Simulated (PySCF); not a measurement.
# CH₃BrGaN: NMR shifts at several levels of theory, part 2 of 2

PySCF 2.14.0. Atoms count from 0. Earlier steps stand in the parts before.

## (9) Nuclear shieldings: wB97X-D/pcSseg-2

Job settings and geometry (Å):

```
{"job": {"kind": "nmr", "xc": "wB97X-D", "basis": "pcSseg-2", "pop": false}, "charge": 0, "multiplicity": 1}
C      2.004482    -0.236393    -0.003624
N      0.859834    -0.231018     0.084140
Ga    -1.315602    -0.045630     0.125485
Br    -1.469576     1.882666    -1.196604
H      3.083449    -0.249143    -0.080828
H     -1.476027     0.220783     1.658426
H     -1.652763    -1.368780    -0.637352
```

Method: GIAO wB97X-D/pcSseg-2 NMR shielding, non-relativistic, gas phase.

Log:

```text
coarse grid: 32464 points
cycle   1  E = -4593.7945694159  dE = -1.677e+00  |g| = 1.396e+00  |ddm| = 2.024e+00
cycle   2  E = -4593.7474374489  dE =  4.713e-02  |g| = 1.429e+00  |ddm| = 7.415e-01
cycle   3  E = -4593.8990896941  dE = -1.517e-01  |g| = 2.835e-01  |ddm| = 4.696e-01
cycle   4  E = -4593.9076318046  dE = -8.542e-03  |g| = 9.327e-02  |ddm| = 1.310e-01
cycle   5  E = -4593.9089691161  dE = -1.337e-03  |g| = 2.934e-02  |ddm| = 4.822e-02
cycle   6  E = -4593.9091007114  dE = -1.316e-04  |g| = 4.768e-03  |ddm| = 1.329e-02
cycle   7  E = -4593.9091055604  dE = -4.849e-06  |g| = 1.604e-03  |ddm| = 5.856e-03
final grid: 64680 points
cycle   8  E = -4593.9093161812  dE = -1.727e-06  |g| = 2.326e-03  |ddm| = 3.778e-03
cycle   9  E = -4593.9093161712  dE =  9.999e-09  |g| = 2.377e-03  |ddm| = 1.547e-03
cycle  10  E = -4593.9093165343  dE = -3.631e-07  |g| = 2.875e-04  |ddm| = 7.681e-04
cycle  11  E = -4593.9093165493  dE = -1.501e-08  |g| = 1.124e-04  |ddm| = 1.727e-04
cycle  12  E = -4593.9093165521  dE = -2.876e-09  |g| = 2.120e-05  |ddm| = 9.178e-05
cycle  13  E = -4593.9093165523  dE = -1.091e-10  |g| = 1.162e-05  |ddm| = 2.640e-05
converged SCF energy = -4593.9093165523

GIAO shielding tensors (ppm)
atom      isotropic    diamagn.    paramagn.     s11        s22        s33       span
  0 C       67.347     268.860    -201.512    -32.750    -29.374    264.166    296.916
  1 N       -3.432     328.036    -331.468   -186.204   -177.508    353.416    539.620
  2 Ga    1468.544    2636.239   -1167.695   1359.407   1466.127   1580.097    220.690
  3 Br    2754.229    3124.745    -370.516   2446.341   2887.991   2928.355    482.013
  4 H       27.712      27.762      -0.051     22.608     22.804     37.724     15.116
  5 H       26.438      27.156      -0.718     20.342     21.453     37.518     17.176
  6 H       26.438      27.149      -0.710     20.343     21.455     37.517     17.174
```

Run time: 41 s. Hardware: 1 thread of Arm Neoverse V1, shared host; peak memory 1.1 GiB.

In short: δ C0 117.1, N1 263.5, Ga2 243, Br3 -177, H5 4.92, H4 3.64 ppm (means over like atoms).

## (10) Shielding tensors: LC-wPBE/pcSseg-2

Settings changed since step 9:

```diff
@@ -1,2 +1,2 @@
-{"job": {"kind": "nmr", "xc": "wB97X-D", "basis": "pcSseg-2", "pop": false}, "charge": 0, "multiplicity": 1}
+{"job": {"kind": "nmr", "xc": "LC-wPBE", "basis": "pcSseg-2", "pop": false}, "charge": 0, "multiplicity": 1}
 C      2.004482    -0.236393    -0.003624
```

With the program's defaults for keys left out, this is: GIAO LC-wPBE/pcSseg-2 NMR shielding, non-relativistic, gas phase.

Log:

```text
coarse grid: 32464 points
cycle   1  E = -4593.0179675635  dE = -1.696e+00  |g| = 1.562e+00  |ddm| = 2.032e+00
cycle   2  E = -4592.9893146230  dE =  2.865e-02  |g| = 1.560e+00  |ddm| = 7.555e-01
cycle   3  E = -4593.1467961178  dE = -1.575e-01  |g| = 2.700e-01  |ddm| = 4.590e-01
cycle   4  E = -4593.1529198648  dE = -6.124e-03  |g| = 6.190e-02  |ddm| = 1.016e-01
cycle   5  E = -4593.1533173043  dE = -3.974e-04  |g| = 2.149e-02  |ddm| = 3.339e-02
cycle   6  E = -4593.1534034893  dE = -8.618e-05  |g| = 8.395e-03  |ddm| = 1.365e-02
cycle   7  E = -4593.1534177869  dE = -1.430e-05  |g| = 2.113e-03  |ddm| = 7.240e-03
cycle   8  E = -4593.1534186016  dE = -8.148e-07  |g| = 3.650e-04  |ddm| = 2.049e-03
final grid: 64680 points
cycle   9  E = -4593.1534009519  dE = -1.846e-07  |g| = 4.030e-04  |ddm| = 1.592e-03
cycle  10  E = -4593.1534009613  dE = -9.395e-09  |g| = 5.482e-04  |ddm| = 4.626e-04
cycle  11  E = -4593.1534010119  dE = -5.058e-08  |g| = 5.018e-05  |ddm| = 2.402e-04
cycle  12  E = -4593.1534009902  dE =  2.170e-08  |g| = 2.966e-05  |ddm| = 7.244e-05
cycle  13  E = -4593.1534009905  dE = -3.311e-10  |g| = 1.006e-05  |ddm| = 4.403e-05
converged SCF energy = -4593.1534009905

GIAO shielding tensors (ppm)
atom      isotropic    diamagn.    paramagn.     s11        s22        s33       span
  0 C       66.330     267.187    -200.856    -35.379    -32.164    266.534    301.914
  1 N       -0.186     325.755    -325.941   -180.879   -173.134    353.456    534.335
  2 Ga    1471.102    2636.525   -1165.423   1361.327   1459.308   1592.671    231.344
  3 Br    2807.107    3123.799    -316.692   2522.036   2915.955   2983.330    461.294
  4 H       27.732      28.135      -0.403     22.582     22.789     37.825     15.243
  5 H       26.561      27.273      -0.713     20.438     21.557     37.687     17.249
  6 H       26.562      27.266      -0.704     20.439     21.559     37.687     17.247
```

Wall time 48 s (1 thread of Arm Neoverse V1, shared host); peak memory 1 GiB.

In short: δ C0 122.0, N1 264.3, Ga2 240, Br3 -214, H5 4.76, H4 3.59 ppm (means over like atoms).

## (11) Nuclear shieldings: PBE0/6-31G

Settings changed since step 10:

```diff
@@ -1,2 +1,2 @@
-{"job": {"kind": "nmr", "xc": "LC-wPBE", "basis": "pcSseg-2", "pop": false}, "charge": 0, "multiplicity": 1}
+{"job": {"kind": "nmr", "xc": "PBE0", "basis": "6-31G", "pop": true}, "charge": 0, "multiplicity": 1}
 C      2.004482    -0.236393    -0.003624
```

Method: GIAO PBE0/6-31G NMR shielding, non-relativistic, gas phase.

Log:

```text
coarse grid: 32464 points
cycle   1  E = -4592.2247599072  dE = -1.344e+00  |g| = 4.027e-01  |ddm| = 2.653e+00
cycle   2  E = -4592.1389769556  dE =  8.578e-02  |g| = 7.785e-01  |ddm| = 1.177e+00
cycle   3  E = -4592.2669380591  dE = -1.280e-01  |g| = 1.548e-01  |ddm| = 5.938e-01
cycle   4  E = -4592.2720662237  dE = -5.128e-03  |g| = 3.252e-02  |ddm| = 1.853e-01
cycle   5  E = -4592.2722940089  dE = -2.278e-04  |g| = 4.953e-03  |ddm| = 2.919e-02
cycle   6  E = -4592.2722967049  dE = -2.696e-06  |g| = 1.529e-03  |ddm| = 3.566e-03
final grid: 64680 points
cycle   7  E = -4592.2723103908  dE = -7.605e-08  |g| = 1.599e-03  |ddm| = 2.044e-03
cycle   8  E = -4592.2723102677  dE =  1.231e-07  |g| = 1.837e-03  |ddm| = 1.888e-03
cycle   9  E = -4592.2723105743  dE = -3.066e-07  |g| = 4.782e-04  |ddm| = 1.182e-03
cycle  10  E = -4592.2723106236  dE = -4.925e-08  |g| = 1.839e-05  |ddm| = 2.953e-04
cycle  11  E = -4592.2723106236  dE = -6.003e-11  |g| = 5.245e-06  |ddm| = 2.572e-05
converged SCF energy = -4592.2723106236

GIAO shielding tensors (ppm)
atom      isotropic    diamagn.    paramagn.     s11        s22        s33       span
  0 C       93.469     272.878    -179.409      6.183      9.919    264.305    258.123
  1 N       35.449     327.910    -292.461   -127.602   -119.442    353.392    480.995
  2 Ga    1833.563    2632.138    -798.575   1732.011   1839.566   1929.113    197.103
  3 Br    2824.898    3122.683    -297.785   2518.931   2870.345   3085.419    566.488
  4 H       28.265      27.000       1.265     23.393     23.563     37.838     14.445
  5 H       27.073      28.175      -1.102     20.558     22.624     38.037     17.479
  6 H       27.073      28.172      -1.099     20.555     22.630     38.035     17.481
```

It took 7.6 s on 1 thread of Arm Neoverse V1, shared host; peak memory 0.52 GiB.

This run: δ C0 106.1, N1 225.2, Ga2 209, Br3 -240, H5 5.54, H4 4.35 ppm (means over like atoms).

## (12) Nuclear shieldings: PBE0/STO-3G

Settings changed since step 11:

```diff
@@ -1,2 +1,2 @@
-{"job": {"kind": "nmr", "xc": "PBE0", "basis": "6-31G", "pop": true}, "charge": 0, "multiplicity": 1}
+{"job": {"kind": "nmr", "xc": "PBE0", "basis": "STO-3G", "pop": true}, "charge": 0, "multiplicity": 1}
 C      2.004482    -0.236393    -0.003624
```

Level: GIAO PBE0/STO-3G NMR shielding, non-relativistic, gas phase.

Log:

```text
coarse grid: 32464 points
cycle   1  E = -4540.7918465151  dE = -5.143e+00  |g| = 8.863e-01  |ddm| = 3.331e+00
cycle   2  E = -4494.5922093562  dE =  4.620e+01  |g| = 8.578e+00  |ddm| = 1.080e+01
cycle   3  E = -4540.5463392034  dE = -4.595e+01  |g| = 1.468e+00  |ddm| = 1.044e+01
cycle   4  E = -4535.9037751059  dE =  4.643e+00  |g| = 5.422e+00  |ddm| = 3.617e+00
cycle   5  E = -4537.4113058265  dE = -1.508e+00  |g| = 4.849e+00  |ddm| = 5.797e-01
cycle   6  E = -4536.8023619624  dE =  6.089e-01  |g| = 5.126e+00  |ddm| = 2.395e-01
cycle   7  E = -4535.7128572252  dE =  1.090e+00  |g| = 5.504e+00  |ddm| = 6.194e-01
cycle   8  E = -4537.3841084029  dE = -1.671e+00  |g| = 4.870e+00  |ddm| = 7.436e-01
cycle   9  E = -4539.6778516971  dE = -2.294e+00  |g| = 3.044e+00  |ddm| = 1.119e+00
cycle  10  E = -4541.1047041368  dE = -1.427e+00  |g| = 3.607e-01  |ddm| = 2.728e+00
cycle  11  E = -4541.1563547777  dE = -5.165e-02  |g| = 1.003e-01  |ddm| = 5.142e-01
cycle  12  E = -4541.1608365762  dE = -4.482e-03  |g| = 2.453e-02  |ddm| = 2.038e-01
cycle  13  E = -4541.1609595987  dE = -1.230e-04  |g| = 2.055e-02  |ddm| = 5.783e-02
cycle  14  E = -4541.1610781124  dE = -1.185e-04  |g| = 4.464e-03  |ddm| = 2.694e-02
cycle  15  E = -4541.1610904817  dE = -1.237e-05  |g| = 6.466e-04  |ddm| = 1.427e-02
cycle  16  E = -4541.1610916366  dE = -1.155e-06  |g| = 4.969e-04  |ddm| = 7.786e-03
final grid: 64680 points
cycle  17  E = -4541.1610370406  dE =  1.589e-06  |g| = 2.122e-03  |ddm| = 5.163e-03
cycle  18  E = -4541.1610050450  dE =  3.200e-05  |g| = 9.285e-03  |ddm| = 2.060e-02
cycle  19  E = -4541.1610388711  dE = -3.383e-05  |g| = 2.104e-04  |ddm| = 1.649e-02
cycle  20  E = -4541.1610388853  dE = -1.422e-08  |g| = 5.641e-05  |ddm| = 2.630e-04
cycle  21  E = -4541.1610388908  dE = -5.481e-09  |g| = 1.961e-05  |ddm| = 4.648e-04
cycle  22  E = -4541.1610388917  dE = -9.550e-10  |g| = 7.290e-06  |ddm| = 2.706e-04
converged SCF energy = -4541.1610388917

GIAO shielding tensors (ppm)
atom      isotropic    diamagn.    paramagn.     s11        s22        s33       span
  0 C       51.925     264.354    -212.428     -2.143     76.144     81.775     83.918
  1 N       58.009     321.658    -263.649     15.445     20.038    138.545    123.100
  2 Ga   -2662.760    2604.323   -5267.084  -3393.398  -3079.067  -1515.816   1877.583
  3 Br    3374.471    3096.974     277.497   2817.517   3374.301   3931.596   1114.079
  4 H       20.228      28.433      -8.205     18.688     20.730     21.265      2.577
  5 H       31.653      30.013       1.640     17.008     35.292     42.658     25.650
  6 H       31.665      30.005       1.660     17.010     35.294     42.692     25.682
```

Run time: 5 s. Hardware: 1 thread of Arm Neoverse V1, shared host; peak memory 0.41 GiB.

In short: δ C0 182.8, N1 236.7, Ga2 3316, Br3 -534, H4 12.38, H5 0.95 ppm (means over like atoms).

## (13) Comparing the runs: NMR shifts

Shifts (ppm), means over like atoms, with basis size and wall time:

| run | C0 | H5 | H4 | N1 | Ga2 | Br3 | functions | time |
| --- | --- | --- | --- | --- | --- | --- | --- | --- |
| PBE0/pcSseg-2 | 116.1 | 5.00 | 3.66 | 265.2 | 240 | -145 | 240 | 30 s |
| mPW1PW91/pcSseg-2 | 115.9 | 4.99 | 3.67 | 264.7 | 237 | -151 | 240 | 30 s |
| WP04/pcSseg-2 | 110.9 | 4.36 | 3.68 | 252.0 | 185 | -211 | 240 | 30 s |
| B97-2/pcSseg-2 | 113.2 | 4.94 | 3.68 | 257.6 | 230 | -155 | 240 | 30 s |
| BHandHLYP/pcSseg-2 | 117.6 | 4.73 | 3.79 | 264.3 | 213 | -201 | 240 | 30 s |
| CAM-B3LYP/pcSseg-2 | 116.9 | 4.94 | 3.67 | 268.3 | 247 | -171 | 240 | 42 s |
| wB97X-D/pcSseg-2 | 117.1 | 4.92 | 3.64 | 263.5 | 243 | -177 | 240 | 41 s |
| LC-wPBE/pcSseg-2 | 122.0 | 4.76 | 3.59 | 264.3 | 240 | -214 | 240 | 48 s |
| PBE0/6-31G | 106.1 | 5.54 | 4.35 | 225.2 | 209 | -240 | 78 | 7.6 s |
| PBE0/STO-3G | 182.8 | 0.95 | 12.38 | 236.7 | 3316 | -534 | 49 | 5 s |

## (14) What came out

This closing draws on all 2 parts.

| quantity | value |
| --- | --- |
| point group | Cs |
| rotational constants (main isotopes) | 4.02, 1.53, 1.13 GHz |
| 13C shifts against TMS (PBE0/pcSseg-2) | 116.1 ppm |
| 1H shifts against TMS (PBE0/pcSseg-2, means over atoms taken as alike) | 5.00, 3.66 ppm |
| 15N shifts against NH3 (PBE0/pcSseg-2) | 265.2 ppm |
| 71Ga shifts against GaH4- (PBE0/pcSseg-2) | 240 ppm |
| 79Br shifts against HBr (PBE0/pcSseg-2) | -145 ppm |
| range of the shift of Br3 (minimal bases aside) | -240 to -145 ppm |
| property runs in this session | 10, of which 0 failed and 1 gave unsound results |

**Reading.** Single values in the summary come from the first sound run of each kind (PBE0/pcSseg-2), which need not be the best level. The start of the PBE0/def2-SVP relaxation was shaken at random by about 0.01 Å, so part of the energy gained, and of the first lengths quoted, undoes that. The optimisation took 45 steps and gained 0.112 eV; among the close pairs (by a distance rule), Ga2–Br3 changed most, from 2.274 to 2.343 Å. No frequency check was run at this level, so the end point may be a saddle. At PBE0/pcSseg-2: Shielding is most anisotropic at N1 (span 539 ppm, paramagnetic term -331 ppm). Leaving out the minimal-basis runs, which are unusable for shieldings: In ppm, Br3 moves most: its shift spreads over 95 ppm, from -240 (PBE0/6-31G) to -145 (PBE0/pcSseg-2). Spin-orbit coupling is left out, which matters for shieldings and couplings at and beside the heavy atoms. The geometry optimisation behind these runs did not converge, so the values belong to an unrelaxed structure.
